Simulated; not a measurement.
This script for an atomisation energy of BGeH7N2, SMILES [BH2][GeH]([NH2])[NH2] with the program, Python API holds a mistake.

Script `bgeh7n2_tae.py`:
```python
"""Atomisation energy of BGeH7N2 at the given geometry."""

from collections import Counter

import dft as az

BASIS_SET = "def-2SVP"
FUNCTIONAL = "r2scan0"


def energy(molecule, charge=0, unpaired=0):
    calc = molecule.calculation().basis(gaussian=BASIS_SET).functional(FUNCTIONAL)
    if charge:
        calc = calc.charge(charge)
    if unpaired:
        calc = calc.spin("collinear", total=unpaired)
    report = calc.run(threads=1, backend="cpu").report
    if report["published_state_doubts"]:
        print("  doubts:", report["published_state_doubts"])
    return report["free_energy_ev"]

system = (
    az.Crystal.molecule()
    .atom("B", (-1.3137, 1.001, -0.4265))
    .atom("Ge", (0.3361, 0.1618, 0.1932))
    .atom("N", (-0.1044, -1.1439, 1.4409))
    .atom("N", (1.2872, -0.6089, -1.2581))
    .atom("H", (-1.6561, 0.9973, -1.5985))
    .atom("H", (-2.0627, 1.6148, 0.3339))
    .atom("H", (1.2899, 1.2318, 0.8425))
    .atom("H", (0.8757, -1.5254, 1.7754))
    .atom("H", (-0.4925, -0.636, 2.3141))
    .atom("H", (1.3778, 0.1396, -1.9309))
    .atom("H", (0.528, -1.2891, -1.6654))
)

# Hund ground states
unpaired = {"B": 1, "Ge": 2, "N": 3, "H": 1}
counts = Counter(site.symbol for site in system.cartesian_sites)
atom_energy = {s: energy(az.Crystal.molecule().atom(s, (0, 0, 0)), 0, unpaired[s]) for s in counts}
whole = energy(system, 0, 0)
for s, e in atom_energy.items():
    print(f"{s:2s} x{counts[s]}  {e:14.5f} eV")
print(f"BGeH7N2: {whole:.5f} eV")
split = sum(counts[s] * e for s, e in atom_energy.items()) - whole
print(f"atomisation energy (no zero-point term): {23.060548 * split:.1f} kcal/mol, {split / sum(counts.values()):.3f} eV an atom")
```

```console
$ python bgeh7n2_tae.py
Traceback (most recent call last):
  File "bgeh7n2_tae.py", line 40, in <module>
    atom_energy = {s: energy(az.Crystal.molecule().atom(s, (0, 0, 0)), 0, unpaired[s]) for s in counts}
                      ~~~~~~^^^^^^^^^^^^^^^^^^^^^^^^^^^^^^^^^^^^^^^^^^^^^^^^^^^^^^^^^^
  File "bgeh7n2_tae.py", line 17, in energy
    report = calc.run(threads=1, backend="cpu").report
             ~~~~~~~~^^^^^^^^^^^^^^^^^^^^^^^^^^
  ...
dft.GaussianBasisError: pseudopotentials/gaussian/def-2svp.bse can't be read: No such file or directory (os error 2)
$ echo $?
1
```
(Library frames cut from the traceback.)

Why does it end like this?

The fault: the library has no basis set of that name. Mended:

```diff
--- before
+++ after
@@ -6,3 +6,3 @@
 
-BASIS_SET = "def-2SVP"
+BASIS_SET = "def2-SVP"
 FUNCTIONAL = "r2scan0"
```

The mended script runs so:

```console
$ python bgeh7n2_tae.py
B  x1      -669.63914 eV
Ge x1    -56508.00678 eV
N  x2     -1483.45547 eV
H  x7       -13.58464 eV
BGeH7N2: -60274.05153 eV
atomisation energy (no zero-point term): 793.3 kcal/mol, 3.127 eV an atom
```

What to keep in mind:
- Total energies depend on the basis set; only differences at equal settings carry meaning.
- The geometry is a force-field or estimated start, not a minimum of this method, and the basis set is short of its limit. All parts are taken at fixed geometry, without zero-point energy.
- Hardware and time: 11 s on 1 thread of Arm Neoverse V1, on a shared host, peak memory 0.31 GiB.
